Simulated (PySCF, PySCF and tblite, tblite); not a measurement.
# C6H12S: a path driven as rotation about a bond, and NMR exchange

How fast is rotation about a bond in C6H12S (`SC1CCCCC1`), and when do the exchanging lines merge?

Computed with tblite 0.8.0 (tight binding) and PySCF 2.14.0 (DFT, with response routines of our own); each step states its level. Atoms count from 0 throughout.

## 1. The starting structure

19 atoms, charge 0, multiplicity 1; geometry from: force field or distance geometry start.

Bonds of the start (Å): C1–C2 1.52, C1–C6 1.53, C1–H8 1.09, C2–C3 1.54, C2–H10 1.09, C2–H9 1.09, C3–C4 1.54, C3–H11 1.09, C3–H12 1.10, C4–C5 1.53, C4–H13 1.09, C4–H14 1.09, C5–C6 1.53, C5–H15 1.10, C5–H16 1.09, C6–H17 1.10, C6–H18 1.11, S0–C1 1.84, S0–H7 1.35.

## 2. GFN2-xTB relaxation, start minimum

Job settings and geometry (Å):

```
{"job": {"xc": "GFN2-xTB", "basis": "xTB", "kind": "relax"}, "charge": 0, "multiplicity": 1}
S      3.004200     0.053000     0.199900
C      1.258600     0.016900    -0.381300
C      0.537500     1.273500     0.085300
C     -0.943000     1.246300    -0.342200
C     -1.637900    -0.025700     0.175600
C     -0.904200    -1.285900    -0.274800
C      0.572200    -1.250000     0.139900
H      2.734200     0.088000     1.519000
H      1.293500    -0.017200    -1.466400
H      0.992900     2.167800    -0.347400
H      0.579100     1.380800     1.171900
H     -1.016900     1.281100    -1.425800
H     -1.463400     2.124500     0.066800
H     -2.663000    -0.051400    -0.206500
H     -1.696100     0.010500     1.265500
H     -1.387800    -2.165400     0.173600
H     -0.966500    -1.383100    -1.359100
H      1.069400    -2.154100    -0.246500
H      0.627400    -1.300300     1.245100
```

Launch:

```bash
> OMP_NUM_THREADS=1 python ens_run.py task.json out
```

This one command runs the whole study; its stages follow in the order run.

Standard output:

```text
step      E/eV     max force
  0    -604.94942    0.765
  1    -604.97176    0.272
  2    -604.98034    0.281
  3    -604.98511    0.195
  4    -604.98875    0.118
  5    -604.99063    0.078
  6    -604.99191    0.109
  7    -604.99288    0.095
  8    -604.99382    0.077
  9    -604.99481    0.069
 10    -604.99592    0.089
 11    -604.99721    0.107
 12    -604.99871    0.140
 13    -605.00025    0.136
 14    -605.00151    0.079
 15    -605.00229    0.051
 16    -605.00275    0.042
 17    -605.00306    0.044
 18    -605.00327    0.038
 19    -605.00341    0.024
 20    -605.00350    0.021
 21    -605.00357    0.023
 22    -605.00362    0.017
 23    -605.00366    0.018
 24    -605.00371    0.018
 25    -605.00377    0.024
 26    -605.00383    0.025
 27    -605.00389    0.024
 28    -605.00392    0.017
 29    -605.00395    0.013
 30    -605.00397    0.015
 31    -605.00399    0.018
 32    -605.00401    0.016
 33    -605.00403    0.013
 34    -605.00405    0.014
 35    -605.00407    0.011
 36    -605.00408    0.010
 37    -605.00409    0.009
 38    -605.00410    0.010
 39    -605.00413    0.015
 40    -605.00415    0.016
 41    -605.00418    0.013
 42    -605.00419    0.008
 43    -605.00421    0.012
 44    -605.00422    0.012
 45    -605.00423    0.008
 46    -605.00424    0.006
 47    -605.00424    0.006
 48    -605.00425    0.006
 49    -605.00425    0.007
 50    -605.00426    0.005
 51    -605.00426    0.003
 52    -605.00426    0.002
```

Relaxing gained 0.055 eV and moved the atoms by 0.06 Å on average (rms).

## 3. Relaxed scan, rotation

Job settings and geometry (Å):

```
{"job": {"xc": "GFN2-xTB", "basis": "xTB", "coordinate": [["t", [2, 1, 0, 7], 0.3333333333333333], ["t", [6, 1, 0, 7], 0.3333333333333333], ["t", [8, 1, 0, 7], 0.3333333333333333]], "kind": "drive"}, "charge": 0, "multiplicity": 1}
S      3.003416     0.053725     0.128534
C      1.234228     0.012381    -0.354760
C      0.510311     1.267296     0.111131
C     -0.945641     1.229759    -0.349275
C     -1.640984    -0.022726     0.176475
C     -0.903501    -1.275822    -0.286719
C      0.552428    -1.241211     0.173864
H      2.787247     0.083729     1.442231
H      1.270445    -0.014290    -1.447332
H      1.010426     2.153168    -0.285075
H      0.546466     1.320363     1.202938
H     -0.979643     1.232637    -1.441191
H     -1.463896     2.123018     0.004603
H     -2.674125    -0.048891    -0.175221
H     -1.660401     0.004283     1.268658
H     -1.391751    -2.167246     0.111685
H     -0.936534    -1.334282    -1.377111
H      1.082458    -2.128448    -0.177794
H      0.589246    -1.238195     1.266899
```

Standard output:

```text
point  coordinate     E/eV
  0     74.800     -604.99475
  1     89.700     -604.97186
  2    104.700     -604.94535
  3    119.800     -604.92701
  4    135.000     -604.92348
  5    150.100     -604.93224
  6    165.000     -604.94314
  7    180.000     -604.94811
```

The highest point is number 4, 1.6 kcal/mol above the first.

## 4. Nudged elastic band, leg 1

Changed since step 3:

```diff
@@ -1,2 +1,2 @@
-{"job": {"xc": "GFN2-xTB", "basis": "xTB", "coordinate": [["t", [2, 1, 0, 7], 0.3333333333333333], ["t", [6, 1, 0, 7], 0.3333333333333333], ["t", [8, 1, 0, 7], 0.3333333333333333]], "kind": "drive"}, "charge": 0, "multiplicity": 1}
+{"job": {"xc": "GFN2-xTB", "basis": "xTB", "kind": "neb"}, "charge": 0, "multiplicity": 1}
 S      3.003416     0.053725     0.128534
```

Standard output:

```text
image   E - E0 / eV
  0       0.0000
  1       0.0165
  2       0.0542
  3       0.0804
  4       0.0763
  5       0.0605
  6       0.0536
```

The highest point is number 3, 1.9 kcal/mol above the first.

## 5. Saddle search, leg 1

Job settings and geometry (Å):

```
{"job": {"xc": "GFN2-xTB", "basis": "xTB", "kind": "saddle"}, "charge": 0, "multiplicity": 1}
S      2.966057     0.283320     0.343051
C      1.236563     0.103735    -0.286687
C      0.440449     1.346752     0.091874
C     -1.001019     1.233787    -0.398910
C     -1.658634    -0.023402     0.160638
C     -0.858697    -1.256662    -0.247246
C      0.579662    -1.154911     0.257921
H      3.007376    -0.861089     1.017294
H      1.330197     0.042132    -1.375154
H      0.918650     2.227803    -0.340597
H      0.452074     1.461382     1.178464
H     -1.012984     1.194810    -1.491169
H     -1.560807     2.116495    -0.086519
H     -2.685452    -0.103164    -0.201370
H     -1.696208     0.043316     1.250233
H     -1.321222    -2.155983     0.162619
H     -0.851617    -1.342733    -1.336592
H      1.142903    -2.040332    -0.048802
H      0.572710    -1.115256     1.350953
```

Standard output:

```text
step      E/eV     max force
  0    -604.92387   0.0357
  1    -604.92415   0.0822
  2    -604.92431   0.0322
  3    -604.92433   0.0379
  4    -604.92417   0.0774
  5    -604.92435   0.0046
  6    -604.92431   0.0076
  7    -604.92431   0.0000
lowest wavenumbers (cm-1): -183.5 132.9 227.6 239.3 318.4 334.5
```

Point group C1; 1 imaginary mode, 184i cm⁻¹, carried by H7. Steps downhill from it reached both ends.

## 6. Shieldings, start: PBE0/pcSseg-1 in water

Job settings and geometry (Å):

```
{"job": {"kind": "nmr", "xc": "PBE0", "basis": "pcSseg-1", "solvent": "water", "pop": false}, "charge": 0, "multiplicity": 1}
S      3.003416     0.053725     0.128534
C      1.234228     0.012381    -0.354760
C      0.510311     1.267296     0.111131
C     -0.945641     1.229759    -0.349275
C     -1.640984    -0.022726     0.176475
C     -0.903501    -1.275822    -0.286719
C      0.552428    -1.241211     0.173864
H      2.787247     0.083729     1.442231
H      1.270445    -0.014290    -1.447332
H      1.010426     2.153168    -0.285075
H      0.546466     1.320363     1.202938
H     -0.979643     1.232637    -1.441191
H     -1.463896     2.123018     0.004603
H     -2.674125    -0.048891    -0.175221
H     -1.660401     0.004283     1.268658
H     -1.391751    -2.167246     0.111685
H     -0.936534    -1.334282    -1.377111
H      1.082458    -2.128448    -0.177794
H      0.589246    -1.238195     1.266899
```

Standard output:

```text
coarse grid: 15584 points
cycle   1  E = -633.5087343574  dE =  7.318e-01  |g| = 3.785e-01  |ddm| = 3.813e+00
cycle   2  E = -633.5046096118  dE =  4.125e-03  |g| = 4.199e-01  |ddm| = 7.702e-01
cycle   3  E = -633.5498188233  dE = -4.521e-02  |g| = 4.783e-02  |ddm| = 3.949e-01
cycle   4  E = -633.5502899124  dE = -4.711e-04  |g| = 2.045e-02  |ddm| = 7.404e-02
cycle   5  E = -633.5503774948  dE = -8.758e-05  |g| = 5.404e-03  |ddm| = 2.367e-02
cycle   6  E = -633.5503837604  dE = -6.266e-06  |g| = 1.743e-03  |ddm| = 6.099e-03
final grid: 143464 points
cycle   7  E = -633.5970456798  dE = -7.199e-05  |g| = 9.687e-03  |ddm| = 4.201e-02
cycle   8  E = -633.5970316098  dE =  1.407e-05  |g| = 1.227e-02  |ddm| = 2.026e-02
cycle   9  E = -633.5970696600  dE = -3.805e-05  |g| = 7.601e-04  |ddm| = 1.137e-02
cycle  10  E = -633.5970697739  dE = -1.139e-07  |g| = 3.006e-04  |ddm| = 1.014e-03
cycle  11  E = -633.5970697953  dE = -2.140e-08  |g| = 6.700e-05  |ddm| = 2.928e-04
cycle  12  E = -633.5970697963  dE = -1.038e-09  |g| = 1.073e-05  |ddm| = 7.587e-05
cycle  13  E = -633.5970697964  dE = -2.524e-11  |g| = 1.415e-06  |ddm| = 1.429e-05
converged SCF energy = -633.5970697964

GIAO shielding tensors (ppm)
atom      isotropic    diamagn.    paramagn.     s11        s22        s33       span
  0 S      533.836    1055.674    -521.839    355.184    452.560    793.763    438.579
  1 C      140.742     247.410    -106.668    125.380    140.637    156.209     30.829
  2 C      143.032     247.605    -104.573    130.982    136.231    161.883     30.901
  3 C      155.687     246.917     -91.230    153.308    154.833    158.919      5.611
  4 C      158.150     247.155     -89.005    153.614    157.197    163.640     10.027
  5 C      155.685     246.917     -91.232    153.299    154.836    158.920      5.621
  6 C      143.022     247.609    -104.587    130.978    136.205    161.882     30.904
  7 H       29.656      29.619       0.037     23.234     28.133     37.599     14.365
  8 H       29.380      31.294      -1.914     24.921     29.571     33.650      8.728
  9 H       29.513      30.604      -1.092     24.301     29.517     34.720     10.419
 10 H       30.466      31.642      -1.176     26.523     30.678     34.197      7.674
 11 H       30.337      30.767      -0.430     26.539     28.413     36.060      9.521
 12 H       29.886      29.610       0.276     24.723     27.780     37.154     12.431
 13 H       30.050      29.421       0.629     25.243     27.598     37.309     12.066
 14 H       30.565      30.722      -0.157     27.328     28.035     36.332      9.004
 15 H       29.886      29.611       0.275     24.724     27.780     37.154     12.430
 16 H       30.338      30.768      -0.430     26.540     28.413     36.059      9.519
 17 H       29.513      30.608      -1.095     24.300     29.521     34.719     10.419
 18 H       30.467      31.645      -1.178     26.524     30.680     34.195      7.671
```

Run time: 29 s. Hardware: 1 thread of Arm Neoverse V1, shared host; peak memory 0.97 GiB.

Key values: HOMO -6.81 eV, LUMO 0.87 eV; dipole 2.67 D.

[end of part 1 of 2]
